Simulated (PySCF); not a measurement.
# C6H8NS+: runs on many settings, part 2 of 2

PySCF 2.14.0. Atoms count from 0. Earlier steps stand in the parts before.

## Step 6: Spin-spin couplings: B3LYP/6-311G**

The job: settings as JSON, then the geometry in Å.

```
{"job": {"kind": "j", "xc": "B3LYP", "basis": "6-311G**", "scf": {"aux": "sto-3g", "max_cycle": 95}}, "charge": 1, "multiplicity": 1}
C     -2.131346    -0.891727     0.011675
C     -0.812357    -0.214681    -0.010940
C      0.388048    -0.892254    -0.016117
C      1.603354    -0.192112    -0.009395
S      3.145220    -0.959110    -0.005018
C      1.555713     1.219395    -0.006100
C      0.346196     1.849060    -0.005976
N     -0.796615     1.135470    -0.006819
H     -2.836676    -0.402313    -0.657478
H     -2.041543    -1.935571    -0.273193
H     -2.551268    -0.854520     1.018223
H      0.379795    -1.970994    -0.023088
H      2.700097    -2.220673    -0.012664
H      2.470671     1.788419    -0.004517
H      0.259201     2.924435    -0.006409
H     -1.686089     1.626119    -0.003594
```

With the program's defaults for keys left out, this is: B3LYP/6-311G** indirect spin-spin coupling, non-relativistic, gas phase.

Log:

```text
final grid: 132968 points
cycle   1  E = -691.8789204839  dE =  1.074e+00  |g| = 6.555e-01  |ddm| = 3.670e+00
cycle   2  E = -691.8552411913  dE =  2.368e-02  |g| = 6.992e-01  |ddm| = 1.094e+00
cycle   3  E = -691.9716411385  dE = -1.164e-01  |g| = 2.406e-01  |ddm| = 7.825e-01
cycle   4  E = -691.9850604937  dE = -1.342e-02  |g| = 1.004e-01  |ddm| = 2.700e-01
cycle   5  E = -691.9874832140  dE = -2.423e-03  |g| = 3.933e-02  |ddm| = 1.206e-01
cycle   6  E = -691.9878653246  dE = -3.821e-04  |g| = 4.477e-03  |ddm| = 3.634e-02
cycle   7  E = -691.9878696429  dE = -4.318e-06  |g| = 2.391e-03  |ddm| = 7.749e-03
cycle   8  E = -691.9878713204  dE = -1.678e-06  |g| = 5.827e-04  |ddm| = 3.121e-03
cycle   9  E = -691.9878714165  dE = -9.613e-08  |g| = 2.392e-04  |ddm| = 7.963e-04
cycle  10  E = -691.9878714307  dE = -1.417e-08  |g| = 1.400e-04  |ddm| = 3.557e-04
cycle  11  E = -691.9878714364  dE = -5.740e-09  |g| = 3.251e-05  |ddm| = 1.640e-04
cycle  12  E = -691.9878714368  dE = -3.351e-10  |g| = 1.051e-05  |ddm| = 4.529e-05
converged SCF energy = -691.9878714368

Indirect spin-spin couplings (Hz)
  i      j    bonds     total        FC       PSO       DSO        SD
  0 C    1 C    1     40.778    41.287    -0.755     0.245         -
  0 C    2 C    2      2.150     2.255    -0.101    -0.004         -
  0 C    3 C    3      1.994     1.987     0.059    -0.052         -
  0 C    5 C    4     -0.281    -0.250     0.036    -0.067         -
  0 C    6 C    3      1.830     1.845     0.070    -0.085         -
  0 C    7 N    2     -1.320    -1.414     0.086    -0.001     0.008
  0 C    8 H    1    148.213   147.401     0.202     0.609         -
  0 C    9 H    1    160.532   159.791     0.177     0.564         -
  0 C   10 H    1    146.815   145.994     0.220     0.601         -
  0 C   11 H    3      2.336     2.350    -0.069     0.056         -
  0 C   13 H    5      0.179     0.241     0.272    -0.334         -
  0 C   14 H    4      0.724     0.775     0.283    -0.334         -
  0 C   15 H    3      2.437     2.457    -0.117     0.097         -
  1 C    2 C    1     59.682    63.891    -4.514     0.305         -
  1 C    3 C    2      1.000     0.805     0.149     0.045         -
  1 C    4 S    3      0.008    -0.497     0.521    -0.016         -
  1 C    5 C    3      2.288     2.256     0.015     0.017         -
  1 C    6 C    2     -0.295     0.179    -0.450    -0.025         -
  1 C    7 N    1    -10.391   -12.581     2.653    -0.126    -0.337
  1 C    8 H    2      0.408     0.470    -0.009    -0.053         -
  1 C    9 H    2      5.181     5.315    -0.101    -0.033         -
  1 C   10 H    2     -0.131    -0.139     0.019    -0.011         -
  1 C   11 H    2      9.976    10.946    -0.818    -0.151         -
  1 C   12 H    4      0.515     0.446     0.172    -0.102         -
  1 C   13 H    4     -0.705    -0.578     0.280    -0.407         -
  1 C   14 H    3      5.208     5.471     0.283    -0.546         -
  1 C   15 H    2      4.451     5.546    -0.657    -0.438         -
  2 C    3 C    1     50.406    53.841    -3.747     0.312         -
  2 C    4 S    2     -1.156    -0.723    -0.430    -0.003         -
  2 C    5 C    2      2.661     2.669    -0.026     0.018         -
  2 C    6 C    3      2.815     2.767     0.040     0.007         -
  2 C    7 N    2     -1.704    -1.970     0.081    -0.003     0.188
  2 C    8 H    3      4.850     4.913     0.289    -0.352         -
  2 C    9 H    3      2.902     2.989    -0.241     0.155         -
  2 C   10 H    3      2.175     2.241     0.129    -0.194         -
  2 C   11 H    1    183.607   182.635     0.017     0.955         -
  2 C   12 H    3      5.222     5.287    -0.399     0.334         -
  2 C   13 H    3      7.266     7.388     0.346    -0.468         -
  2 C   14 H    4     -0.723    -0.591     0.316    -0.448         -
  2 C   15 H    3      8.084     8.332     0.382    -0.630         -
  3 C    4 S    1    -19.552   -15.965    -3.632     0.046         -
  3 C    5 C    1     48.994    52.463    -3.782     0.313         -
  3 C    6 C    2      2.284     2.189     0.067     0.028         -
  3 C    7 N    3     -1.632    -0.956    -0.104    -0.014    -0.558
  3 C    8 H    4      1.128     1.167     0.209    -0.248         -
  3 C    9 H    4      0.165     0.155     0.166    -0.155         -
  3 C   10 H    4     -0.427    -0.397     0.167    -0.198         -
  3 C   11 H    2      3.633     4.411    -0.641    -0.137         -
  3 C   12 H    2      1.124     1.700    -0.558    -0.018         -
  3 C   13 H    2      2.653     3.446    -0.646    -0.148         -
  3 C   14 H    3      6.249     6.315     0.362    -0.427         -
  3 C   15 H    4     -1.221    -1.152     0.405    -0.475         -
  4 S    5 C    2      5.335     5.527    -0.192     0.001         -
  4 S    6 C    3      1.971     1.597     0.393    -0.019         -
  4 S    7 N    4     -0.322    -0.041     0.112     0.007    -0.400
  4 S   11 H    3     -0.074     0.087    -0.159    -0.003         -
  4 S   12 H    1     11.182     8.393     2.728     0.060         -
  4 S   13 H    3      0.714     0.761    -0.065     0.018         -
  4 S   14 H    4      0.625     0.504     0.207    -0.086         -
  5 C    6 C    1     71.077    75.131    -4.306     0.251         -
  5 C    7 N    2     -2.242    -2.548     0.081     0.002     0.223
  5 C    8 H    5      0.259     0.334     0.179    -0.255         -
  5 C   10 H    5      0.555     0.621     0.166    -0.233         -
  5 C   11 H    3      6.935     7.057     0.341    -0.463         -
  5 C   12 H    3      8.427     8.731     0.186    -0.490         -
  5 C   13 H    1    185.864   184.889     0.102     0.873         -
  5 C   14 H    2      2.616     3.502    -0.526    -0.360         -
  5 C   15 H    3      7.862     8.102     0.393    -0.633         -
  6 C    7 N    1    -14.046   -16.147     2.541    -0.108    -0.333
  6 C    8 H    4     -0.413    -0.356     0.210    -0.266         -
  6 C    9 H    4      1.900     1.976     0.285    -0.361         -
  6 C   10 H    4     -0.668    -0.614     0.217    -0.272         -
  6 C   11 H    4     -0.872    -0.743     0.316    -0.445         -
  6 C   12 H    4      2.027     2.085     0.273    -0.331         -
  6 C   13 H    2      6.199     7.134    -0.638    -0.298         -
  6 C   14 H    1    194.863   194.066    -0.053     0.850         -
  6 C   15 H    2      2.402     3.435    -0.493    -0.540         -
  7 N    8 H    3     -1.544    -1.588     0.076    -0.042     0.011
  7 N    9 H    3     -5.290    -5.325    -0.128     0.175    -0.012
  7 N   10 H    3     -0.409    -0.452     0.016     0.023     0.003
  7 N   11 H    3     -4.611    -4.721    -0.096     0.199     0.007
  7 N   13 H    3     -4.939    -5.041    -0.105     0.201     0.006
  7 N   14 H    2     -2.625    -3.130     0.365     0.126     0.014
  7 N   15 H    1    -93.963   -91.944    -1.345    -0.434    -0.240
  8 H    9 H    2     -8.147    -7.771     2.291    -2.666         -
  8 H   10 H    2    -11.340   -11.017     2.187    -2.509         -
  8 H   11 H    4     -0.341    -0.140     1.103    -1.303         -
  8 H   13 H    6     -0.544    -0.345     0.959    -1.159         -
  8 H   14 H    5     -0.186    -0.048     0.752    -0.890         -
  9 H   10 H    2     -9.948    -9.602     2.241    -2.587         -
  9 H   11 H    4      0.244    -0.111    -1.384     1.738         -
  9 H   12 H    6      0.177     0.006    -0.122     0.293         -
  9 H   13 H    6     -0.265    -0.050     0.988    -1.203         -
  9 H   14 H    5      0.612     0.850     1.196    -1.434         -
  9 H   15 H    4     -0.401    -0.092     1.445    -1.755         -
 10 H   11 H    4     -1.082    -0.997     0.515    -0.600         -
 10 H   13 H    6     -0.909    -0.712     0.928    -1.126         -
 10 H   14 H    5     -0.151     0.018     0.869    -1.037         -
 10 H   15 H    4     -0.608    -0.626    -0.237     0.255         -
 11 H   12 H    4      0.742    -0.173    -1.831     2.746         -
 11 H   13 H    4      3.152     3.535     1.581    -1.964         -
 11 H   15 H    4      2.906     3.301     1.832    -2.228         -
 12 H   13 H    4     -0.907     0.142     1.251    -2.300         -
 12 H   14 H    5      0.372     0.753     1.045    -1.425         -
 12 H   15 H    6     -0.196     0.068     0.992    -1.257         -
 13 H   14 H    3      6.341     6.491     0.299    -0.449         -
 13 H   15 H    4      3.190     3.557     1.765    -2.132         -
 14 H   15 H    3      7.358     7.604     0.174    -0.419         -
```

It took 42 s on 1 thread of Arm Neoverse N1, shared host; peak memory 0.63 GiB.

A normal end doesn't make this result sound: the fitting basis sto-3g is not made for Coulomb and exchange fitting here. Its HOMO lies at -10.58 eV, against -11.59 eV in step 5 (PBE0/pcSseg-1), a different level, so the two don't compare directly.

## Step 7: Results

This closing draws on all 2 parts.

```
                                                              quantity                                            value
                                       lowest singlet (PBE0/def2-SVPD)                      4.66 eV (266 nm), f = 0.306
                                                        lowest triplet                                          3.31 eV
                                13C shifts against TMS (PBE0/pcSseg-1)      179.9, 157.8, 142.9, 131.6, 128.4, 22.2 ppm
1H shifts against TMS (PBE0/pcSseg-1, means over atoms taken as alike)           9.27, 8.10, 7.82, 7.64, 5.32, 2.94 ppm
                                33S shifts against CS2 (PBE0/pcSseg-1)                                           74 ppm
                                15N shifts against NH3 (PBE0/pcSseg-1)                                        198.0 ppm
                                         property runs in this session  5, of which 1 failed and 2 gave unsound results
```

**Reading.** The first singlet state (HOMO→LUMO 0.96) lies at 4.66 eV and is bright. The lowest triplet lies 1.35 eV below the lowest singlet (triplets in Tamm-Dancoff, singlets in full TDDFT). At PBE0/def2-SVPD, counted by nearest atom on the grid, the HOMO lies on S4 57 %; C2, C5 about 9 % each, the LUMO on C3 27 %; C1, C6 about 14 % each. At PBE0/pcSseg-1: The largest span, 454 ppm, is at S4, where the paramagnetic term is -624 ppm. NICS(1)zz of -19 ppm above the planar ring from C1 marks a diatropic (aromatic) ring current.
